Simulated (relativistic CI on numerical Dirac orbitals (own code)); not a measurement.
# Os⁶⁰⁺: one ion under different settings

Aim: see what numerical and physical settings do to the SCF, the total energy and the lowest levels of Os⁶⁰⁺.

The numbers are computed with relativistic CI on numerical Dirac orbitals (own code) version 3 (Dirac-Coulomb-Breit CI, KLI orbitals optimised for each configuration, model QED (radiative potential, 1s self-energy scaled to tabulated hydrogen-like ionisation energies), numerical settings as typed), except any that are marked as measured or tabulated.

## (1) Starting point

| Property | Result |
| --- | --- |
| ion | Os⁶⁰⁺ (Os LXI) |
| nuclear charge | 76 |
| electrons | 16 |
| isotope | A = 192 |

## (2) The usual input

The run's settings:

```ini
atom Os  Z=76  charge=60  electrons=16
nucleus A=192  rms_radius_fm=5.4126
hamiltonian dirac-coulomb  breit=on  qed=on  c_scale=1
orbitals kli  potential=per-configuration
slater_scale 1
correlation none
mixing on
grid step=0.0125 r_max=2.2
scf mixing=0.4 start=green max_iterations=150 tolerance=2e-08 node_fill=0.05
configurations
  [Ne] 3s2 3p4
  [Ne] 3s2 3p3 3d
  [Ne] 3s 3p5
  [Ne] 3s2 3p2 3d2
  [Ne] 3p6
end
```

On the command line:

```sh
> python run_levels.py task.json out
```

One command runs all members of the session, one after another, from task.json.

Results of the run (chosen fields of its result record, rounded):

```text
{
  "status": "converged",
  "levels [i, E_cm, J2, conf, term, w_term, w_jj]": [
    [0, 0, 4, "3s2 3p4", "3P", 0.6818, 0.9959],
    [1, 149925.82, 0, "3s2 3p4", "1S", 0.6407, 0.9918],
    [2, 1974005.3, 4, "3s2 3p3 3d", "3D*", 0.319, 0.9944],
    [3, 2049353.1, 2, "3s2 3p3 3d", "3D*", 0.3338, 0.9924],
    [4, 2050244.2, 6, "3s2 3p3 3d", "3F*", 0.2776, 0.9824],
    [5, 2050842.7, 0, "3s2 3p3 3d", "3P*", 0.6238, 0.9972],
    [6, 2739451.8, 8, "3s2 3p3 3d", "3F*", 0.5024, 0.9979],
    [7, 2807399.3, 4, "3s2 3p3 3d", "3D*", 0.3384, 0.9826],
    [8, 2970153.8, 6, "3s2 3p3 3d", "3D*", 0.4297, 0.9716],
    [9, 3061171.3, 2, "3s2 3p3 3d", "3D*", 0.3483, 0.9868],
    [10, 3193542.3, 2, "3s2 3p4", "3P", 0.9943, 0.9943],
    [11, 3277034.4, 4, "3s2 3p4", "1D", 0.6805, 0.9939],
    [12, 4014003.9, 4, "3s2 3p2 3d2", "3F", 0.4036, 0.994],
    [13, 4228895, 0, "3s2 3p2 3d2", "3P", 0.5834, 0.9884],
    "... 16 more rows left out ..."
  ],
  "total_energy [Ha]": -13274.395908,
  "n_levels_all": 159,
  "overlap": 2.83781e-12,
  "scf_iterations": [8, 8, 8, 8, 9],
  "orbital_energies [Ha]": {"1s": -2885.72, "2s": -642.494, "2p1/2": -624.532, "2p3/2": -567.086, "3s": -256.258, "3p1/2": -249.471, "3p3/2": -234.459},
  "configurations [conf, odd, states, E_av_Ha, breit_Ha, qed_Ha]": [
    ["3s2 3p4", 0, 15, -13292.98766, 15.91, 12.78],
    ["3s2 3p3 3d", 1, 200, -13276.64505, 15.73, 12.75],
    ["3s 3p5", 1, 12, -13275.2632, 15.96, 12.6],
    ["3s2 3p2 3d2", 0, 675, -13259.9666, 15.57, 12.73],
    ["3p6", 0, 1, -13256.65532, 16.03, 12.42]
  ],
  "scf_steps of the first configuration [iteration, E_Ha, residual, outer_eigenvalue_Ha]": [
    [1, -13248.15893, 5.24, -292.6],
    [2, -13277.461, 3.1, -267.6],
    [3, -13292.98342, 0.0607, -234.6],
    [4, -13292.98567, 0.0205, -234.6],
    [5, -13292.98768, 0.000314, -234.5],
    [6, -13292.98766, 3.31e-05, -234.5],
    [7, -13292.98766, 1.2e-06, -234.5],
    [8, -13292.98766, 1.48e-08, -234.5]
  ]
}
```

Run time: 0.12 s. Hardware: 1 thread, shared host.

## (3) Node fill 0.01, tolerance 0.0001

Changes to the settings of step 2:

```diff
@@ -8,3 +8,3 @@
 grid step=0.0125 r_max=2.2
-scf mixing=0.4 start=green max_iterations=150 tolerance=2e-08 node_fill=0.05
+scf mixing=0.4 start=green max_iterations=150 tolerance=0.0001 node_fill=0.01
 configurations
```

From the record:

```text
{
  "status": "converged",
  "levels [i, E_cm, J2, conf, term, w_term]": [
    [0, 0, 4, "3s2 3p4", "3P", 0.6818],
    [1, 149950.98, 0, "3s2 3p4", "1S", 0.6406],
    [2, 1974022.2, 4, "3s2 3p3 3d", "3D*", 0.319],
    [3, 2049381.9, 2, "3s2 3p3 3d", "3D*", 0.3338],
    [4, 2050268.6, 6, "3s2 3p3 3d", "3F*", 0.2776],
    [5, 2050886.8, 0, "3s2 3p3 3d", "3P*", 0.6238],
    [6, 2739392.3, 8, "3s2 3p3 3d", "3F*", 0.5024],
    [7, 2807335.6, 4, "3s2 3p3 3d", "3D*", 0.3384],
    "... 22 more rows left out ..."
  ],
  "total_energy [Ha]": -13274.389481,
  "n_levels_all": 159,
  "overlap": 2.84806e-12,
  "scf_iterations": [6, 7, 6, 6, 6],
  "orbital_energies [Ha]": {"1s": -2886.19, "2s": -642.709, "2p1/2": -624.776, "2p3/2": -567.308, "3s": -256.31, "3p1/2": -249.536, "3p3/2": -234.513},
  "configurations [conf, odd, states, E_av_Ha, breit_Ha, qed_Ha]": [
    ["3s2 3p4", 0, 15, -13292.98663, 15.91, 12.78],
    ["3s2 3p3 3d", 1, 200, -13276.64413, 15.74, 12.75],
    ["3s 3p5", 1, 12, -13275.26231, 15.97, 12.6],
    ["3s2 3p2 3d2", 0, 675, -13259.96579, 15.57, 12.73],
    ["3p6", 0, 1, -13256.65455, 16.03, 12.42]
  ],
  "scf_steps of the first configuration [iteration, E_Ha, residual, outer_eigenvalue_Ha]": [
    [1, -13248.15893, 5.23, -292.6],
    [2, -13277.42022, 3.09, -267.6],
    [3, -13292.98503, 0.0604, -234.6],
    [4, -13292.98398, 0.0204, -234.7],
    [5, -13292.98666, 0.00031, -234.5],
    [6, -13292.98663, 3.26e-05, -234.5]
  ]
}
```

Run time: 0.1 s. Hardware: 1 thread, shared host.

## (4) Tolerance 1e-05

Changes to the settings of step 3:

```diff
@@ -8,3 +8,3 @@
 grid step=0.0125 r_max=2.2
-scf mixing=0.4 start=green max_iterations=150 tolerance=0.0001 node_fill=0.01
+scf mixing=0.4 start=green max_iterations=150 tolerance=1e-05 node_fill=0.05
 configurations
```

From the record:

```text
{
  "status": "converged",
  "levels [i, E_cm, J2, conf, term, w_term]": [
    [0, 0, 4, "3s2 3p4", "3P", 0.6818],
    [1, 149925.83, 0, "3s2 3p4", "1S", 0.6407],
    [2, 1974005.5, 4, "3s2 3p3 3d", "3D*", 0.319],
    [3, 2049353.3, 2, "3s2 3p3 3d", "3D*", 0.3338],
    [4, 2050244.4, 6, "3s2 3p3 3d", "3F*", 0.2776],
    [5, 2050843, 0, "3s2 3p3 3d", "3P*", 0.6238],
    [6, 2739452, 8, "3s2 3p3 3d", "3F*", 0.5024],
    [7, 2807399.5, 4, "3s2 3p3 3d", "3D*", 0.3384],
    "... 22 more rows left out ..."
  ],
  "total_energy [Ha]": -13274.395908,
  "n_levels_all": 159,
  "overlap": 2.83836e-12,
  "scf_iterations": [7, 7, 7, 7, 7],
  "orbital_energies [Ha]": {"1s": -2885.72, "2s": -642.494, "2p1/2": -624.532, "2p3/2": -567.086, "3s": -256.258, "3p1/2": -249.471, "3p3/2": -234.459},
  "configurations [conf, odd, states, E_av_Ha, breit_Ha, qed_Ha]": [
    ["3s2 3p4", 0, 15, -13292.98766, 15.91, 12.78],
    ["3s2 3p3 3d", 1, 200, -13276.64505, 15.73, 12.75],
    ["3s 3p5", 1, 12, -13275.2632, 15.96, 12.6],
    ["3s2 3p2 3d2", 0, 675, -13259.9666, 15.57, 12.73],
    ["3p6", 0, 1, -13256.65532, 16.03, 12.42]
  ],
  "scf_steps of the first configuration [iteration, E_Ha, residual, outer_eigenvalue_Ha]": [
    [1, -13248.15893, 5.24, -292.6],
    [2, -13277.461, 3.1, -267.6],
    [3, -13292.98342, 0.0607, -234.6],
    [4, -13292.98567, 0.0205, -234.6],
    [5, -13292.98768, 0.000314, -234.5],
    [6, -13292.98766, 3.31e-05, -234.5],
    [7, -13292.98766, 1.2e-06, -234.5]
  ]
}
```

Run time: 0.11 s. Hardware: 1 thread, shared host.

## (5) Node fill 0, potential mixing 0.7

Changes to the settings of step 4:

```diff
@@ -8,3 +8,3 @@
 grid step=0.0125 r_max=2.2
-scf mixing=0.4 start=green max_iterations=150 tolerance=1e-05 node_fill=0.05
+scf mixing=0.7 start=green max_iterations=150 tolerance=2e-08 node_fill=0
 configurations
```

From the record:

```text
{
  "status": "converged",
  "levels [i, E_cm, J2, conf, term, w_term]": [
    [0, 0, 4, "3s2 3p4", "3P", 0.6818],
    [1, 149957.34, 0, "3s2 3p4", "1S", 0.6406],
    [2, 1974030.2, 4, "3s2 3p3 3d", "3D*", 0.319],
    [3, 2049393, 2, "3s2 3p3 3d", "3D*", 0.3338],
    [4, 2050278.7, 6, "3s2 3p3 3d", "3F*", 0.2776],
    [5, 2050901.9, 0, "3s2 3p3 3d", "3P*", 0.6238],
    [6, 2739380.6, 8, "3s2 3p3 3d", "3F*", 0.5024],
    [7, 2807322.7, 4, "3s2 3p3 3d", "3D*", 0.3384],
    "... 22 more rows left out ..."
  ],
  "total_energy [Ha]": -13274.387784,
  "n_levels_all": 159,
  "overlap": 2.85201e-12,
  "scf_iterations": [8, 8, 8, 8, 8],
  "orbital_energies [Ha]": {"1s": -2886.31, "2s": -642.764, "2p1/2": -624.839, "2p3/2": -567.365, "3s": -256.323, "3p1/2": -249.553, "3p3/2": -234.526},
  "configurations [conf, odd, states, E_av_Ha, breit_Ha, qed_Ha]": [
    ["3s2 3p4", 0, 15, -13292.98631, 15.91, 12.78],
    ["3s2 3p3 3d", 1, 200, -13276.64384, 15.74, 12.75],
    ["3s 3p5", 1, 12, -13275.26203, 15.97, 12.6],
    ["3s2 3p2 3d2", 0, 675, -13259.96554, 15.57, 12.73],
    ["3p6", 0, 1, -13256.65431, 16.03, 12.42]
  ],
  "scf_steps of the first configuration [iteration, E_Ha, residual, outer_eigenvalue_Ha]": [
    [1, -13248.15893, 5.22, -292.6],
    [2, -13289.71658, 1.42, -249.7],
    [3, -13292.98847, 0.0264, -234.6],
    [4, -13292.98601, 0.00272, -234.6],
    [5, -13292.98632, 9.78e-05, -234.5],
    [6, -13292.98631, 6.23e-07, -234.5],
    [7, -13292.98631, 7.95e-08, -234.5],
    [8, -13292.98631, 5.52e-10, -234.5]
  ]
}
```

Wall time 0.11 s (1 thread, shared host).

## (6) Breit term off, QED terms off, potential mixing 0.2

The run's settings:

```ini
atom Os  Z=76  charge=60  electrons=16
nucleus A=192  rms_radius_fm=5.4126
hamiltonian dirac-coulomb  breit=off  qed=off  c_scale=1
orbitals kli  potential=per-configuration
slater_scale 1
correlation none
mixing on
grid step=0.0125 r_max=2.2
scf mixing=0.2 start=green max_iterations=150 tolerance=2e-08 node_fill=0.05
configurations
  [Ne] 3s2 3p4
  [Ne] 3s2 3p3 3d
  [Ne] 3s 3p5
  [Ne] 3s2 3p2 3d2
  [Ne] 3p6
end
```

From the record:

```text
{
  "status": "converged",
  "levels [i, E_cm, J2, conf, term, w_term]": [
    [0, 0, 4, "3s2 3p4", "3P", 0.6815],
    [1, 145364.89, 0, "3s2 3p4", "1S", 0.6413],
    [2, 1992221.9, 4, "3s2 3p3 3d", "3D*", 0.3192],
    [3, 2062484.5, 0, "3s2 3p3 3d", "3P*", 0.6246],
    [4, 2066319, 2, "3s2 3p3 3d", "3D*", 0.3348],
    [5, 2073001.4, 6, "3s2 3p3 3d", "3F*", 0.2774],
    [6, 2779760.4, 8, "3s2 3p3 3d", "3F*", 0.5029],
    [7, 2843814.2, 4, "3s2 3p3 3d", "3D*", 0.3383],
    "... 22 more rows left out ..."
  ],
  "total_energy [Ha]": -13303.171387,
  "n_levels_all": 159,
  "overlap": 2.83767e-12,
  "scf_iterations": [9, 9, 9, 10, 9],
  "orbital_energies [Ha]": {"1s": -2885.72, "2s": -642.494, "2p1/2": -624.532, "2p3/2": -567.086, "3s": -256.258, "3p1/2": -249.471, "3p3/2": -234.459},
  "configurations [conf, odd, states, E_av_Ha, breit_Ha, qed_Ha]": [
    ["3s2 3p4", 0, 15, -13292.98766, 0, 0],
    ["3s2 3p3 3d", 1, 200, -13276.64505, 0, 0],
    ["3s 3p5", 1, 12, -13275.2632, 0, 0],
    ["3s2 3p2 3d2", 0, 675, -13259.9666, 0, 0],
    ["3p6", 0, 1, -13256.65532, 0, 0]
  ],
  "scf_steps of the first configuration [iteration, E_Ha, residual, outer_eigenvalue_Ha]": [
    [1, -13248.15893, 5.24, -292.6],
    [2, -13264.5571, 4.18, -279.9],
    [3, -13292.97657, 0.0836, -234.6],
    [4, -13292.98245, 0.0466, -235.1],
    [5, -13292.98767, 0.00039, -234.5],
    [6, -13292.98765, 0.000153, -234.5],
    [7, -13292.98766, 2.84e-06, -234.5],
    [8, -13292.98766, 2.03e-06, -234.5],
    [9, -13292.98766, 1.08e-08, -234.5]
  ]
}
```

It took 0.085 s on 1 thread, shared host.

## (7) Slater scale 0

The run's settings:

```ini
atom Os  Z=76  charge=60  electrons=16
nucleus A=192  rms_radius_fm=5.4126
hamiltonian dirac-coulomb  breit=on  qed=on  c_scale=1
orbitals kli  potential=per-configuration
slater_scale 0
correlation none
mixing on
grid step=0.0125 r_max=2.2
scf mixing=0.4 start=green max_iterations=52 tolerance=2e-08 node_fill=0.05
configurations
  [Ne] 3s2 3p4
  [Ne] 3s2 3p3 3d
  [Ne] 3s 3p5
  [Ne] 3s2 3p2 3d2
  [Ne] 3p6
end
```

From the record:

```text
{
  "status": "converged",
  "levels [i, E_cm, J2, conf, term, w_term]": [
    [0, 0, 4, "3s2 3p4", "3P", 0.6669],
    [1, 5697.0548, 0, "3s2 3p4", "1S", 0.6664],
    [2, 2039859.9, 6, "3s2 3p3 3d", "3F*", 0.2667],
    [3, 2043993.6, 4, "3s2 3p3 3d", "3D*", 0.3332],
    [4, 2045319.8, 2, "3s2 3p3 3d", "3D*", 0.3772],
    [5, 2050624.7, 0, "3s2 3p3 3d", "3P*", 0.6664],
    [6, 2759762.5, 8, "3s2 3p3 3d", "3F*", 0.5276],
    [7, 2761321.1, 6, "3s2 3p3 3d", "3D*", 0.4954],
    "... 22 more rows left out ..."
  ],
  "total_energy [Ha]": -13274.144227,
  "n_levels_all": 159,
  "overlap": 2.83781e-12,
  "scf_iterations": [8, 8, 8, 8, 9],
  "orbital_energies [Ha]": {"1s": -2885.72, "2s": -642.494, "2p1/2": -624.532, "2p3/2": -567.086, "3s": -256.258, "3p1/2": -249.471, "3p3/2": -234.459},
  "configurations [conf, odd, states, E_av_Ha, breit_Ha, qed_Ha]": [
    ["3s2 3p4", 0, 15, -13292.98766, 15.91, 12.78],
    ["3s2 3p3 3d", 1, 200, -13276.64505, 15.73, 12.75],
    ["3s 3p5", 1, 12, -13275.2632, 15.96, 12.6],
    ["3s2 3p2 3d2", 0, 675, -13259.9666, 15.57, 12.73],
    ["3p6", 0, 1, -13256.65532, 16.03, 12.42]
  ],
  "scf_steps of the first configuration [iteration, E_Ha, residual, outer_eigenvalue_Ha]": [
    [1, -13248.15893, 5.24, -292.6],
    [2, -13277.461, 3.1, -267.6],
    [3, -13292.98342, 0.0607, -234.6],
    [4, -13292.98567, 0.0205, -234.6],
    [5, -13292.98768, 0.000314, -234.5],
    [6, -13292.98766, 3.31e-05, -234.5],
    [7, -13292.98766, 1.2e-06, -234.5],
    [8, -13292.98766, 1.48e-08, -234.5]
  ]
}
```

Wall time 0.11 s (1 thread, shared host).

This setting is unsound; the numbers are not properties of the ion.

## (8) Comparison

| setting | total energy less usual (Ha) | largest shift of a level among the lowest eight of both runs, same label and place (cm⁻¹) | SCF iterations | time | lowest level | kind of change |
| --- | --- | --- | --- | --- | --- | --- |
| usual | 0 | 0 | 41 | 0.12 s | 3p4 [3p3/2^2] J=2 | - |
| node fill 0.01, tolerance 0.0001 | 0.00643 | 63.7 | 31 | 0.1 s | 3p4 [3p3/2^2] J=2 | numerical |
| tolerance 1e-05 | 2e-07 | 0.213 | 35 | 0.11 s | 3p4 [3p3/2^2] J=2 | numerical |
| node fill 0, potential mixing 0.7 | 0.00812 | 76.6 | 40 | 0.11 s | 3p4 [3p3/2^2] J=2 | numerical |
| Breit term off, QED terms off, potential mixing 0.2 | -28.8 | 40300 | 46 | 0.085 s | 3p4 [3p3/2^2] J=2 | model term |
| Slater scale 0 | 0.252 | 144000 | 41 | 0.11 s | 3p4 [3p3/2^2] J=2 | unsound |

## (9) Summary of results

| quantity | value |
| --- | --- |
| lowest level, usual settings | 3p4 [3p3/2^2] J=2 |
| total energy | -13274.3959 Ha |
| first excitation | 149926 cm⁻¹ |

Among the runs whose levels can be followed, they move most under «Slater scale 0» (unsound), by up to 144000 cm⁻¹. No visible change in the result comes from «tolerance 1e-05». Only the listed configurations are in the model.
